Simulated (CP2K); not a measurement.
# AlSiH3ClF (SMILES [F][AlH][SiH2]Cl): PM3

Aim: the vertical ionisation energy of AlSiH3ClF at PM3, from 2 runs. 

The results are computed with CP2K 2026.2.

1 further run of the same task is left out (it didn't finish).

### Step 1. The structure to begin with

AlSiH3ClF: 7 atoms, total charge 0, spin state singlet. SMILES: `[F][AlH][SiH2]Cl`. The shape comes from a force field and isn't a relaxed structure. This is one conformer, not always the lowest.

Bond lengths: F1–Al2 1.796 Å, Al2–Si3 2.345 Å, Si3–Cl4 2.068 Å, Al2–H5 1.613 Å, Si3–H6 1.486 Å, Si3–H7 1.523 Å. Angles: F1–Al2–Si3 120.2°, Al2–Si3–Cl4 112.5°, F1–Al2–H5 120.2°, Si3–Al2–H5 119.6°, Al2–Si3–H6 110.5°, Al2–Si3–H7 109.8°, Cl4–Si3–H6 109.6°, Cl4–Si3–H7 107.3°, H6–Si3–H7 107.1°.

### Step 2. Energy and forces at PM3

The input, mol.inp:

```
&GLOBAL
   PROJECT mol
   RUN_TYPE ENERGY_FORCE
   PRINT_LEVEL MEDIUM
&END

&FORCE_EVAL
   METHOD QS
   &DFT
      # Quickstep
      &QS
         METHOD PM3
         EPS_DEFAULT 1.0E-10
         &SE
            &COULOMB
               CUTOFF [angstrom] 50
               RC_RANGE [angstrom] 0
            &END
            &EXCHANGE
               CUTOFF [angstrom] 50
               RC_RANGE [angstrom] 0
            &END
         &END
      &END
      &POISSON
         PERIODIC NONE
         POISSON_SOLVER ANALYTIC
      &END
      # SCF settings
      &SCF
         SCF_GUESS ATOMIC
         EPS_SCF 1.0E-06
         MAX_SCF 30
         &OT
            MINIMIZER DIIS
            PRECONDITIONER FULL_ALL
         &END
         &OUTER_SCF
            EPS_SCF 1.0E-06
            MAX_SCF 8
         &END
      &END
      &PRINT
         &MOMENTS
            PERIODIC F
            REFERENCE COM
            MAX_MOMENT 1
         &END
         &MO_CUBES
            NLUMO 1
            NHOMO -1
            WRITE_CUBE F
         &END
         &HIRSHFELD OFF
         &END
      &END
   &END
   &SUBSYS
      # vacuum box
      &CELL
         ABC 13.8 14.1 13
         PERIODIC NONE
      &END
      &COORD
         UNIT bohr
         F     -3.2713049    -3.1496065     2.5394140
         Al    -1.4985528    -2.0866356    -0.1513671
         Si     1.2018658     1.4087908     0.1993661
         Cl     0.3552685     4.2157900    -2.3837005
         H     -1.6982969    -3.5734721    -2.8052984
         H      1.1073795     2.4647698     2.7996293
         H      3.9192920     0.5916732    -0.2840258
      &END
      &TOPOLOGY
         &CENTER_COORDINATES
         &END
      &END
   &END
   &PRINT
      &FORCES ON
      &END
   &END
&END
```

On the command line:

```
$ OMP_NUM_THREADS=1 cp2k.psmp -i mol.inp > mol.out 2>&1
```

Standard output:

```text
CP2K| version string:                                       CP2K version 2026.2
[...]
 GLOBAL| Method name                                                        CP2K
[...]
 GLOBAL| Run type                                                   ENERGY_FORCE
[...]
                             - Atoms:                                          7
[...]
                             - Spherical basis functions:                     19
[...]
 Number of electrons:                                                         24
[...]
     1 OT DIIS     0.15E+00    0.0     0.53647426       -29.6628770546 -2.97E+01
[...]
    12 OT DIIS     0.15E+00    0.0     0.00000057       -34.0303039233 -6.74E-11
  *** SCF run converged in    12 steps ***
  Core-core repulsion energy [eV]:                            909.71522948128768
  Core Hamiltonian energy [eV]:                             -1490.92686830813409
  Two-electron integral energy [eV]:                         -689.60004796899784
  Electronic energy [eV]:                                   -1835.72689229263278
  Total energy [eV]:                                         -926.01166281134533
  Atomic reference energy [eV]:                               923.58664654568918
  Heat of formation [kcal/mol]:                               -55.92220801800251
[...]
 SE_DIPOLE| Moment [Debye]         -1.08884217       1.06734277      -0.20559971
 SE_DIPOLE| Derivative [a.u.]       0.00000000       0.00000000       0.00000000
 *** WARNING in qs_scf_post_se.F:140 :: Printing of MO cube files not ***
 *** implemented for Semi-Empirical method.                           ***
 ENERGY| Total FORCE_EVAL ( QS ) energy [hartree]            -34.030303923289203
 FORCES| Atomic forces [hartree/bohr]
 FORCES|   Atom     x               y               z               |f|
 FORCES|      1  4.08478571E-02  2.33225461E-02 -6.24703961E-02   7.81987146E-02
 FORCES|      2 -5.86941835E-02 -5.79734476E-02  4.54143988E-02   9.41721584E-02
 FORCES|      3  2.40667732E-02  1.18564168E-02  2.86683866E-03   2.69815299E-02
 FORCES|      4  3.07178876E-04  8.88136159E-03 -4.62071790E-03   1.00161857E-02
 FORCES|      5  1.66954998E-03  1.06864556E-02  1.76598431E-02   2.07088819E-02
 FORCES|      6 -3.80331913E-04  1.77569175E-03 -1.87836487E-04   1.82565498E-03
 FORCES|      7 -7.81684374E-03  1.45097571E-03  1.33786987E-03   8.06215060E-03
 FORCES| Sum     2.84494650E-16 -4.71844785E-16  3.81639165E-16
 FORCES| Total atomic force                                       6.70241120E-16
[...]
```

Run time: 0.85 s. Hardware: 1 thread of Arm Neoverse N1, shared host; peak memory 0.14 GiB.

### Step 3. The doublet cation, same level

The input, calc.inp:

```
&GLOBAL
 PROJECT_NAME calc
 RUN_TYPE ENERGY_FORCE
 PRINT_LEVEL MEDIUM
&END GLOBAL

&FORCE_EVAL
 METHOD QUICKSTEP
 &DFT
  CHARGE 1
  MULTIPLICITY 2
  SPIN_POLARIZED T
  &QS
   METHOD PM3
   EPS_DEFAULT 1.0E-10
   &SE
    &COULOMB
     CUTOFF [angstrom] 50
     RC_RANGE [angstrom] 0
    &END COULOMB
    &EXCHANGE
     CUTOFF [angstrom] 50
     RC_RANGE [angstrom] 0
    &END EXCHANGE
   &END SE
  &END QS
  &POISSON
   PERIODIC NONE
   POISSON_SOLVER ANALYTIC
  &END POISSON
  &SCF
   SCF_GUESS ATOMIC
   EPS_SCF 1.0E-06
   MAX_SCF 50
   &OT ON
    MINIMIZER DIIS
    PRECONDITIONER FULL_ALL
   &END OT
   &OUTER_SCF
    EPS_SCF 1.0E-06
    MAX_SCF 5
   &END OUTER_SCF
  &END SCF
  &PRINT
   &MOMENTS
    PERIODIC F
    REFERENCE COM
    MAX_MOMENT 1
   &END MOMENTS
   &MO_CUBES
    NLUMO 1
    NHOMO -1
    WRITE_CUBE F
   &END MO_CUBES
   &HIRSHFELD OFF
   &END HIRSHFELD
  &END PRINT
 &END DFT
 # structure
 &SUBSYS
  # vacuum box
  &CELL
   ABC [angstrom] 13.8 14.1 13
   PERIODIC NONE
  &END CELL
  &COORD
   UNIT bohr
   F     -3.2713049    -3.1496065     2.5394140
   Al    -1.4985528    -2.0866356    -0.1513671
   Si     1.2018658     1.4087908     0.1993661
   Cl     0.3552685     4.2157900    -2.3837005
   H     -1.6982969    -3.5734721    -2.8052984
   H      1.1073795     2.4647698     2.7996293
   H      3.9192920     0.5916732    -0.2840258
  &END COORD
  &TOPOLOGY
   &CENTER_COORDINATES
   &END CENTER_COORDINATES
  &END TOPOLOGY
 &END SUBSYS
 # extra output
 &PRINT
  &FORCES ON
  &END FORCES
 &END PRINT
&END FORCE_EVAL
```

On the command line:

```
$ OMP_NUM_THREADS=1 cp2k.psmp -i calc.inp > calc.out 2>&1
```

Standard output:

```text
CP2K| version string:                                       CP2K version 2026.2
[...]
 GLOBAL| Method name                                                        CP2K
[...]
 GLOBAL| Run type                                                   ENERGY_FORCE
[...]
                             - Atoms:                                          7
[...]
                             - Spherical basis functions:                     19
[...]
 Number of electrons:                                                         12
[...]
     1 OT DIIS     0.15E+00    0.0     0.30260704       -29.2075361836 -2.92E+01
[...]
    11 OT DIIS     0.15E+00    0.0     0.00000066       -33.7127692954 -5.82E-10
  *** SCF run converged in    11 steps ***
  Core-core repulsion energy [eV]:                            909.71522948128768
  Core Hamiltonian energy [eV]:                             -1462.99723870607613
  Two-electron integral energy [eV]:                         -728.17819387867235
  Electronic energy [eV]:                                   -1827.08633564541219
  Total energy [eV]:                                         -917.37110616412440
  Atomic reference energy [eV]:                               923.58664654568918
  Heat of formation [kcal/mol]:                               143.33377762648402
[...]
 SE_DIPOLE| Moment [Debye]         -3.64741414      -0.99124017       0.36644205
 SE_DIPOLE| Derivative [a.u.]       0.00000000       0.00000000       0.00000000
 *** WARNING in qs_scf_post_se.F:140 :: Printing of MO cube files not ***
 *** implemented for Semi-Empirical method.                           ***
 ENERGY| Total FORCE_EVAL ( QS ) energy [hartree]            -33.712769295492222
 FORCES| Atomic forces [hartree/bohr]
 FORCES|   Atom     x               y               z               |f|
 FORCES|      1  3.93512037E-02  2.31553828E-02 -5.94576599E-02   7.49660076E-02
 FORCES|      2 -6.81013484E-02 -6.71183337E-02  5.44206108E-02   1.10019395E-01
 FORCES|      3  5.60074564E-02  7.32405642E-02 -9.35875191E-03   9.26747089E-02
 FORCES|      4 -3.74768483E-04 -1.58921691E-02  1.07964236E-02   1.92162497E-02
 FORCES|      5  2.37274401E-03  6.30454888E-03  6.47311720E-03   9.34229613E-03
 FORCES|      6 -1.30801150E-02 -9.19654323E-03 -1.17260510E-04   1.59899833E-02
 FORCES|      7 -1.61751722E-02 -1.04934499E-02 -2.75647927E-03   1.94768290E-02
 FORCES| Sum     2.46330734E-16  1.94289029E-16 -9.71445147E-17
 FORCES| Total atomic force                                       3.28426725E-16
[...]
```

Run time: 1.6 s. Hardware: 1 thread of Arm Neoverse N1, shared host; peak memory 0.14 GiB.

### Step 4. What came out

Level: PM3.

| quantity | value |
| --- | --- |
| singlet AlSiH3ClF: total energy | -34.03030 Eh |
| singlet AlSiH3ClF: dipole moment | 1.54 D |
| singlet AlSiH3ClF: heat of formation at this unrelaxed shape | -55.9 kcal/mol |
| singlet AlSiH3ClF: largest force on an atom | 4.843 eV/Å |
| doublet cation: total energy | -33.71277 Eh |
| doublet cation: heat of formation at this unrelaxed shape | 143.3 kcal/mol |
| doublet cation: largest force on an atom | 5.657 eV/Å |
| vertical ionisation energy (to the doublet cation) | 8.641 eV |

The vertical ionisation energy comes to 8.64 eV (834 kJ/mol). The largest force (singlet AlSiH3ClF) is 4.84 eV/Å: the shape isn't a stationary point for this species at this level.
